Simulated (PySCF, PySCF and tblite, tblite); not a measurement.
# N,N-dimethylaniline (C8H11N): conformers and averaged spectra, part 2 of 2

PySCF and tblite. Atoms count from 0.

### Step 8. Shieldings, conformer 1: KT3/pcSseg-1

Job settings and geometry (Å):

```
{"job": {"xc": "KT3", "basis": "pcSseg-1", "kind": "nmr", "pop": false}, "charge": 0, "multiplicity": 1}
C     -1.615852     0.762058     1.433242
N     -1.253347     0.000469     0.269189
C     -2.285655    -0.541394    -0.571889
C      0.056464    -0.013054    -0.159253
C      1.079440     0.614443     0.586074
C      2.400787     0.580921     0.154066
C      2.758353    -0.063265    -1.028891
C      1.755181    -0.674226    -1.778973
C      0.428377    -0.651422    -1.363349
H     -2.683129     0.619254     1.643163
H     -1.436119     1.848192     1.310228
H     -1.058210     0.432865     2.326817
H     -2.386051    -0.000213    -1.533191
H     -2.105086    -1.604290    -0.807220
H     -3.248705    -0.481321    -0.049982
H      0.843590     1.134444     1.514038
H      3.165282     1.075229     0.759375
H      3.797651    -0.084207    -1.362272
H      2.005158    -1.180777    -2.714973
H     -0.324562    -1.136939    -1.983440
```

The log of the run:

```text
coarse grid: 16576 points
cycle   1  E = -372.0379294964  dE =  1.060e+00  |g| = 5.466e-01  |ddm| = 4.304e+00
cycle   2  E = -371.9496426610  dE =  8.829e-02  |g| = 7.864e-01  |ddm| = 1.627e+00
cycle   3  E = -372.1229693143  dE = -1.733e-01  |g| = 1.422e-01  |ddm| = 1.056e+00
cycle   4  E = -372.1276664551  dE = -4.697e-03  |g| = 6.310e-02  |ddm| = 2.223e-01
cycle   5  E = -372.1288055892  dE = -1.139e-03  |g| = 1.037e-02  |ddm| = 8.415e-02
cycle   6  E = -372.1288247242  dE = -1.913e-05  |g| = 5.699e-03  |ddm| = 1.378e-02
cycle   7  E = -372.1288327317  dE = -8.008e-06  |g| = 1.683e-03  |ddm| = 6.041e-03
final grid: 159752 points
cycle   8  E = -372.1125814895  dE = -2.786e-04  |g| = 5.494e-03  |ddm| = 1.186e-01
cycle   9  E = -372.1125603813  dE =  2.111e-05  |g| = 9.923e-03  |ddm| = 1.552e-02
cycle  10  E = -372.1125868533  dE = -2.647e-05  |g| = 2.524e-03  |ddm| = 1.338e-02
cycle  11  E = -372.1125886848  dE = -1.831e-06  |g| = 7.753e-04  |ddm| = 3.601e-03
cycle  12  E = -372.1125888415  dE = -1.567e-07  |g| = 2.431e-04  |ddm| = 1.020e-03
cycle  13  E = -372.1125888542  dE = -1.276e-08  |g| = 8.077e-05  |ddm| = 2.773e-04
cycle  14  E = -372.1125888557  dE = -1.485e-09  |g| = 1.757e-05  |ddm| = 9.089e-05
cycle  15  E = -372.1125888558  dE = -6.571e-11  |g| = 7.312e-06  |ddm| = 2.228e-05
converged SCF energy = -372.1125888558

GIAO shielding tensors (ppm)
atom      isotropic    diamagn.    paramagn.     s11        s22        s33       span
  0 C      141.674     245.565    -103.891    118.061    127.230    179.731     61.670
  1 N      193.285     333.666    -140.381    149.403    175.351    255.100    105.698
  2 C      141.676     244.899    -103.223    118.061    127.223    179.745     61.684
  3 C       43.815     253.962    -210.147    -21.168     10.254    142.360    163.528
  4 C       78.331     255.792    -177.460     -5.984     72.519    168.460    174.444
  5 C       60.366     251.179    -190.813    -40.727     54.503    167.323    208.050
  6 C       72.421     253.063    -180.642    -23.260     70.033    170.490    193.750
  7 C       60.373     251.101    -190.728    -40.703     54.491    167.331    208.033
  8 C       78.329     255.342    -177.014     -5.990     72.526    168.449    174.439
  9 H       28.730      29.816      -1.086     23.967     28.196     34.027     10.060
 10 H       28.369      30.107      -1.737     24.856     25.377     34.874     10.017
 11 H       28.063      30.698      -2.634     23.885     25.876     34.429     10.544
 12 H       28.369      29.700      -1.331     24.854     25.379     34.873     10.019
 13 H       28.066      30.253      -2.188     23.889     25.876     34.432     10.544
 14 H       28.731      29.534      -0.803     23.968     28.196     34.028     10.060
 15 H       25.140      34.921      -9.782     20.327     24.691     30.401     10.074
 16 H       24.361      30.318      -5.957     20.894     25.090     27.099      6.206
 17 H       24.837      29.509      -4.673     21.681     26.136     26.694      5.012
 18 H       24.362      29.950      -5.588     20.893     25.093     27.100      6.206
 19 H       25.140      34.421      -9.281     20.328     24.690     30.401     10.073
```

Run time: 53 s. Hardware: 1 thread of Arm Neoverse V1, shared host; peak memory 1 GiB.

Key values: HOMO -4.54 eV, LUMO -0.72 eV; dipole 2.22 D.

### Step 9. Single-point energy, conformer 1: CAM-B3LYP/6-311G**

Changed since step 8:

```diff
@@ -1,2 +1,2 @@
-{"job": {"xc": "KT3", "basis": "pcSseg-1", "kind": "nmr", "pop": false}, "charge": 0, "multiplicity": 1}
+{"job": {"xc": "CAM-B3LYP", "basis": "6-311G**", "kind": "sp"}, "charge": 0, "multiplicity": 1}
 C     -1.615852     0.762058     1.433242
```

The log of the run:

```text
coarse grid: 16576 points
cycle   1  E = -366.0566240442  dE =  1.651e+00  |g| = 3.572e-01  |ddm| = 3.835e+00
cycle   2  E = -366.0734372989  dE = -1.681e-02  |g| = 2.936e-01  |ddm| = 5.854e-01
cycle   3  E = -366.0940477937  dE = -2.061e-02  |g| = 6.369e-02  |ddm| = 2.528e-01
cycle   4  E = -366.0946943116  dE = -6.465e-04  |g| = 4.225e-02  |ddm| = 8.269e-02
cycle   5  E = -366.0951235978  dE = -4.293e-04  |g| = 2.728e-03  |ddm| = 3.557e-02
cycle   6  E = -366.0951257666  dE = -2.169e-06  |g| = 1.370e-03  |ddm| = 3.728e-03
final grid: 159752 points
cycle   7  E = -366.0928990266  dE = -2.742e-05  |g| = 4.025e-03  |ddm| = 2.591e-02
cycle   8  E = -366.0929003466  dE = -1.320e-06  |g| = 3.388e-03  |ddm| = 5.854e-03
cycle   9  E = -366.0929030557  dE = -2.709e-06  |g| = 3.570e-04  |ddm| = 2.535e-03
cycle  10  E = -366.0929030753  dE = -1.962e-08  |g| = 2.518e-04  |ddm| = 4.773e-04
cycle  11  E = -366.0929030901  dE = -1.482e-08  |g| = 3.322e-05  |ddm| = 1.930e-04
cycle  12  E = -366.0929030904  dE = -2.950e-10  |g| = 1.514e-05  |ddm| = 4.519e-05
converged SCF energy = -366.0929030904
```

It took 24 s on 1 thread of Arm Neoverse V1, shared host; peak memory 1.1 GiB.

Key values: HOMO -6.57 eV, LUMO 1.30 eV; dipole 2.00 D.

### Step 10. Boltzmann average: properties at KT3/pcSseg-1

Job settings and geometry (Å):

```
{"job": {"study": "conf", "smiles": "CN(C)c1ccccc1", "search": {"seed": 1229, "n_embed": 90, "ff_keep": 14, "window": 3.0, "nmax": 8, "temps": [150, 200, 250, 298.15, 400], "t_ref": 298.15, "order": 0.0005, "geom": true}, "level": {"nmr": {"xc": "KT3", "basis": "pcSseg-1"}, "sp": {"xc": "CAM-B3LYP", "basis": "6-311G**"}, "change": "KT3/pcSseg-1; energies CAM-B3LYP/6-311G**", "top": 4}, "kind": "conf"}, "charge": 0, "multiplicity": 1}
C     -1.615852     0.762058     1.433242
N     -1.253347     0.000469     0.269189
C     -2.285655    -0.541394    -0.571889
C      0.056464    -0.013054    -0.159253
C      1.079440     0.614443     0.586074
C      2.400787     0.580921     0.154066
C      2.758353    -0.063265    -1.028891
C      1.755181    -0.674226    -1.778973
C      0.428377    -0.651422    -1.363349
H     -2.683129     0.619254     1.643163
H     -1.436119     1.848192     1.310228
H     -1.058210     0.432865     2.326817
H     -2.386051    -0.000213    -1.533191
H     -2.105086    -1.604290    -0.807220
H     -3.248705    -0.481321    -0.049982
H      0.843590     1.134444     1.514038
H      3.165282     1.075229     0.759375
H      3.797651    -0.084207    -1.362272
H      2.005158    -1.180777    -2.714973
H     -0.324562    -1.136939    -1.983440
```

The log of the run:

```text
conformer  sym    E(xTB)   E(DFT)   G(298.15 K)  weight  dipole/D
    1     Cs      0.000    0.000    0.000   1.0000    2.002

mean shielding (ppm) by class
class atoms           150 K      200 K      250 K   298.15 K      400 K
  0 C  0,2          141.675    141.675    141.675    141.675    141.675
  1 N  1            193.285    193.285    193.285    193.285    193.285
  2 C  3             43.815     43.815     43.815     43.815     43.815
  3 C  4,8            78.33      78.33      78.33      78.33      78.33
  4 C  5,7            60.37      60.37      60.37      60.37      60.37
  5 C  6             72.421     72.421     72.421     72.421     72.421
  6 H  9,10,11       28.388     28.388     28.388     28.388     28.388
  7 H  15,19          25.14      25.14      25.14      25.14      25.14
  8 H  16,18         24.361     24.361     24.361     24.361     24.361
  9 H  17            24.837     24.837     24.837     24.837     24.837
```

Wall time 76 s (1 thread of Arm Neoverse V1, shared host). This counts the runs that the step sums up.

Against the first level, at 298 K (shifts, ppm; largest changes first):

```
                  atoms  wB97X-D/pcSseg-1 in chloroform  KT3/pcSseg-1  change
                     C3                           155.5         138.5   -17.0
                 C5, C7                           137.4         121.9   -15.4
                 C4, C8                           115.3         104.0   -11.4
                     C6                           120.8         109.9   -10.9
                     N1                            64.4          68.7    +4.3
                 C0, C2                            41.6          40.6    -0.9
               H16, H18                            7.46          6.96   -0.51
               H15, H19                            6.62          6.18   -0.44
                    H17                            6.85          6.48   -0.37
H9, H10, H11 and 3 more                            2.96          2.93   -0.03
```

Weights: from PBE0/def2-SVPD in chloroform energies 1: 100 %; from CAM-B3LYP/6-311G** energies 1: 100 % (with a dispersion term where the level has one and the same thermal terms, so they don't follow from the SCF energies alone). Times: 2.5 min and 76 s.

### Step 11. What came out

What follows sums up all 2 parts.

```
                                            quantity                                                 value
                                          conformers  1; the first in weight is no. 1 (Cs), 100 % at 298 K
                             root-mean-square dipole                                                2.72 D
averaged 13C shifts (wB97X-D/pcSseg-1 in chloroform)                  155.5, 137.4, 120.8, 115.3, 41.6 ppm
 averaged 1H shifts (wB97X-D/pcSseg-1 in chloroform)                            7.46, 6.85, 6.62, 2.96 ppm
```

In words: The search found one conformer in the window, so the averages are its own values. Against 4 measured 1H shifts the average misses by 0.13 ppm. Vibration is missing from the shifts, so part of that gap is not the functional's. Between wB97X-D/pcSseg-1 in chloroform and KT3/pcSseg-1, C3 changes most, by 17.0 ppm.
